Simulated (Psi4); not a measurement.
# TPSSh/def2-SVP run of [CSO3F3]− (SMILES [O-]S(=O)(=O)C(F)(F)F)

Aim: the vertical ionisation energy of [CSO3F3]− at TPSSh/def2-SVP, from 2 runs. 

The calculation is run with Psi4 1.11.

5 further runs of the same task are left out: 3 that didn't finish, 2 set aside as unsound or not needed.

## (1) The system as given

[CSO3F3]−: 8 atoms, total charge -1, spin state singlet. As SMILES, `[O-]S(=O)(=O)C(F)(F)F`. The coordinates come from a PBE0-D4/def2-TZVPD relaxation.

Bond lengths: O1–S2 1.447 Å, S2–O3 1.447 Å, S2–O4 1.447 Å, S2–C5 1.853 Å, C5–F6 1.341 Å, C5–F7 1.341 Å, C5–F8 1.341 Å. Some angles: O1–S2–O3 115.5°, O1–S2–O4 115.5°, O1–S2–C5 102.4°, O3–S2–O4 115.5°, O3–S2–C5 102.4°, O4–S2–C5 102.4°, S2–C5–F6 111.9°, S2–C5–F7 111.9°, S2–C5–F8 111.9°, F6–C5–F7 106.9°.

## (2) A single-point energy at TPSSh/def2-SVP

File cf3o3s.json:

```json
{
 "schema_name": "qcschema_input",
 "schema_version": 1,
 "molecule": {
  "schema_name": "qcschema_molecule",
  "schema_version": 2,
  "symbols": ["O", "S", "O", "O", "C", "F", "F", "F"],
  "geometry": [-0.85438298, -3.38988521, 1.01024759, 0.97226409, -1.61613158, 0.01483435, 3.06534364, -1.02574334, 1.67138717, 1.61221984, -1.93940702, -2.62329891, -0.83312356, 1.38486689, -0.01271786, -1.61444972, 2.04011053, 2.30797921, 0.55261261, 3.31446624, -0.89693961, -2.90048394, 1.23178018, -1.47149194],
  "molecular_charge": -1,
  "molecular_multiplicity": 1,
  "fix_symmetry": "c1",
  "fix_com": true,
  "fix_orientation": true
 },
 "driver": "energy",
 "model": {
  "method": "tpssh",
  "basis": "def2-SVP"
 },
 "keywords": {
  "puream": true,
  "e_convergence": 1e-09,
  "d_convergence": 1e-08,
  "scf_type": "pk",
  "dft_radial_points": 99,
  "dft_spherical_points": 590,
  "scf_properties": ["MULLIKEN_CHARGES", "MAYER_INDICES", "WIBERG_LOWDIN_INDICES"]
 }
}
```

Command:

```bash
psi4 --qcschema cf3o3s.json -n 1 --memory 2200MB
```

stdout:

```text
[...]
  Running in c1 symmetry.
[...]
  Nuclear repulsion =  555.370021796957303
[...]
  Multiplicity = 1
[...]
  Nalpha       = 37
  Nbeta        = 37
[...]
    Number of basis functions: 116
[...]
   @RKS iter   1:  -960.49906349868013    6.66468e-01   9.65756e-03 DIIS/ADIIS
[...]
   @RKS iter  12:  -960.94419688750247   -1.31877e-11   1.33215e-09 DIIS
[...]
    Orbital Energies [Eh]
    ---------------------
    Doubly Occupied:
       1A    -88.721033     2A    -24.477818     3A    -24.477746
       4A    -24.477745     5A    -18.840503     6A    -18.840440
       7A    -18.840439     8A    -10.184737     9A     -7.855144
      10A     -5.810565    11A     -5.810331    12A     -5.810331
      13A     -1.111214    14A     -1.019636    15A     -1.019635
      16A     -0.905744    17A     -0.762743    18A     -0.762740
      19A     -0.525716    20A     -0.437956    21A     -0.406565
      22A     -0.406564    23A     -0.321956    24A     -0.285394
      25A     -0.285393    26A     -0.256520    27A     -0.250667
      28A     -0.250666    29A     -0.235221    30A     -0.235220
      31A     -0.224240    32A     -0.130623    33A     -0.130623
      34A     -0.099704    35A     -0.099703    36A     -0.090083
[...]
  @RKS Final Energy:  -960.94419688750247
   => Energetics <=
    Nuclear Repulsion Energy =            555.3700217969573032
    One-Electron Energy =               -2448.9376540599819236
    Two-Electron Energy =                1012.8770834973427100
    DFT Exchange-Correlation Energy =     -80.2536481218204187
    Empirical Dispersion Energy =           0.0000000000000000
    VV10 Nonlocal Energy =                  0.0000000000000000
    Total Energy =                       -960.9441968875024713
[...]
 Multipole Moments:
 ------------------------------------------------------------------------------------
     Multipole            Electronic (a.u.)      Nuclear  (a.u.)        Total (a.u.)
 ------------------------------------------------------------------------------------
 L = 1.  Multiply by 2.5417464519 to convert [e a0] to [Debye]
 Dipole X            :         -6.3436897            5.4820386           -0.8616510
 Dipole Y            :         10.5442145           -9.1119759            1.4322385
 Dipole Z            :         -0.0967985            0.0836582           -0.0131403
 Magnitude           :                                                    1.6715030
[...]
  Mulliken Charges: (a.u.)
   Center  Symbol    Alpha    Beta     Spin     Total
       1     O     4.27541  4.27541  0.00000 -0.55082
       2     S     7.57895  7.57895  0.00000  0.84210
       3     O     4.27541  4.27541  0.00000 -0.55082
       4     O     4.27541  4.27541  0.00000 -0.55083
       5     C     2.78701  2.78701  0.00000  0.42598
       6     F     4.60260  4.60260  0.00000 -0.20520
       7     F     4.60260  4.60260  0.00000 -0.20521
       8     F     4.60260  4.60260  0.00000 -0.20520
   Total alpha = 37.00000, Total beta = 37.00000, Total charge = -1.00000
[...]
```

The result, in JSON:

```text
{
 "driver": "energy",
 "model": {
  "method": "tpssh",
  "basis": "def2-SVP"
 },
 "success": true,
 "return_result": -960.9441968875025,
 "properties": {
  "calcinfo_nbasis": 116,
  "calcinfo_nmo": 116,
  "calcinfo_nalpha": 37,
  "calcinfo_nbeta": 37,
  "calcinfo_natom": 8,
  "nuclear_repulsion_energy": 555.3700217969573,
  "return_energy": -960.9441968875025,
  "scf_one_electron_energy": -2448.937654059982,
  "scf_two_electron_energy": 1012.8770834973427,
  "scf_xc_energy": -80.25364812182042,
  "scf_dipole_moment": [-0.8616510253570695, 1.4322385044717016, -0.013140328799410628],
  "scf_total_energy": -960.9441968875025,
  "scf_iterations": 12
 }
}
```

It took 60 s on 1 thread of Intel Xeon Platinum 8375C at 2.90GHz (Ice Lake), shared host; peak memory 0.78 GiB.

## (3) Doublet neutral CSO3F3 at the same level

File cf3o3s.in:

```
memory 2200 mb

molecule {
  0 2
  O     -0.85438298    -3.38988521     1.01024759
  S      0.97226409    -1.61613158     0.01483435
  O      3.06534364    -1.02574334     1.67138717
  O      1.61221984    -1.93940702    -2.62329891
  C     -0.83312356     1.38486689    -0.01271786
  F     -1.61444972     2.04011053     2.30797921
  F      0.55261261     3.31446624    -0.89693961
  F     -2.90048394     1.23178018    -1.47149194
  units bohr
  symmetry c1
}

set {
  basis                def2-SVP
  reference            uks
  puream               true
  e_convergence        1e-09
  d_convergence        1e-08
  scf_type             pk
  dft_radial_points    99
  dft_spherical_points 590
  maxiter              100
}

result, w = energy("tpssh", return_wfn=True)
oeprop(w, "DIPOLE", "WIBERG_LOWDIN_INDICES", "MULLIKEN_CHARGES", title="TPSSH")
print_variables()
```

Command:

```bash
psi4 -i cf3o3s.in -o cf3o3s.out -n 1
```

cf3o3s.out:

```text
[...]
  Running in c1 symmetry.
[...]
  Nuclear repulsion =  555.370021796957303
[...]
  Multiplicity = 2
[...]
  Nalpha       = 37
  Nbeta        = 36
[...]
    Number of basis functions: 116
[...]
   @UKS iter   1:  -960.32156775440535    8.43963e-01   9.13419e-03 DIIS/ADIIS
[...]
   @UKS iter  15:  -960.77712077878971   -6.29825e-11   9.19144e-09 DIIS
[...]
   @S^2 Observed:                7.596998632E-01
[...]
  @UKS Final Energy:  -960.77712077878971
   => Energetics <=
    Nuclear Repulsion Energy =            555.3700217969573032
    One-Electron Energy =               -2430.8265690930247729
    Two-Electron Energy =                 994.5285373623297573
    DFT Exchange-Correlation Energy =     -79.8491108450518965
    Empirical Dispersion Energy =           0.0000000000000000
    VV10 Nonlocal Energy =                  0.0000000000000000
    Total Energy =                       -960.7771207787897083
[...]
 Multipole Moments:
 ------------------------------------------------------------------------------------
     Multipole            Electronic (a.u.)      Nuclear  (a.u.)        Total (a.u.)
 ------------------------------------------------------------------------------------
 L = 1.  Multiply by 2.5417464519 to convert [e a0] to [Debye]
 Dipole X            :         -2.0363039            2.0702787            0.0339748
 Dipole Y            :          3.3848208           -3.4413043           -0.0564835
 Dipole Z            :         -0.0310774            0.0315862            0.0005088
 Magnitude           :                                                    0.0659161
[...]
  Mulliken Charges: (a.u.)
   Center  Symbol    Alpha    Beta     Spin     Total
       1     O     4.33316  3.94814  0.38502 -0.28130
       2     S     7.51295  7.66274 -0.14979  0.82431
       3     O     4.33317  3.94814  0.38503 -0.28130
       4     O     4.33317  3.94813  0.38504 -0.28130
       5     C     2.74624  2.74984 -0.00360  0.50391
       6     F     4.58043  4.58100 -0.00057 -0.16144
       7     F     4.58044  4.58100 -0.00057 -0.16144
       8     F     4.58043  4.58100 -0.00057 -0.16143
   Total alpha = 37.00000, Total beta = 36.00000, Total charge =  0.00000
[...]
```

Run time: 2 min. Hardware: 1 thread of Intel Xeon Platinum 8375C at 2.90GHz (Ice Lake), shared host; peak memory 0.78 GiB.

## (4) What came out

At TPSSh/def2-SVP:

| quantity | value |
| --- | --- |
| singlet [CSO3F3]−: total energy | -960.94420 Eh |
| singlet [CSO3F3]−: HOMO energy | -1.32 eV |
| singlet [CSO3F3]−: LUMO energy | 7.60 eV |
| singlet [CSO3F3]−: HOMO–LUMO gap (to an unbound level, set by the basis) | 8.92 eV |
| doublet neutral CSO3F3: total energy | -960.77712 Eh |
| doublet neutral CSO3F3: dipole moment | 0.17 D |
| doublet neutral CSO3F3: HOMO energy (highest over α and β) | -9.42 eV |
| doublet neutral CSO3F3: LUMO energy (lowest over α and β) | -7.74 eV |
| doublet neutral CSO3F3: ⟨S²⟩ | 0.760 |
| vertical detachment energy (to the doublet neutral) | 4.546 eV |

In words: Removing an electron at fixed nuclei costs 4.55 eV (439 kJ/mol). The negative HOMO energy of the first species, 1.32 eV, lies 3.22 eV below that difference. Mulliken charges (singlet [CSO3F3]−) run from -0.55 on O4 to +0.84 on S2; they depend strongly on the basis.
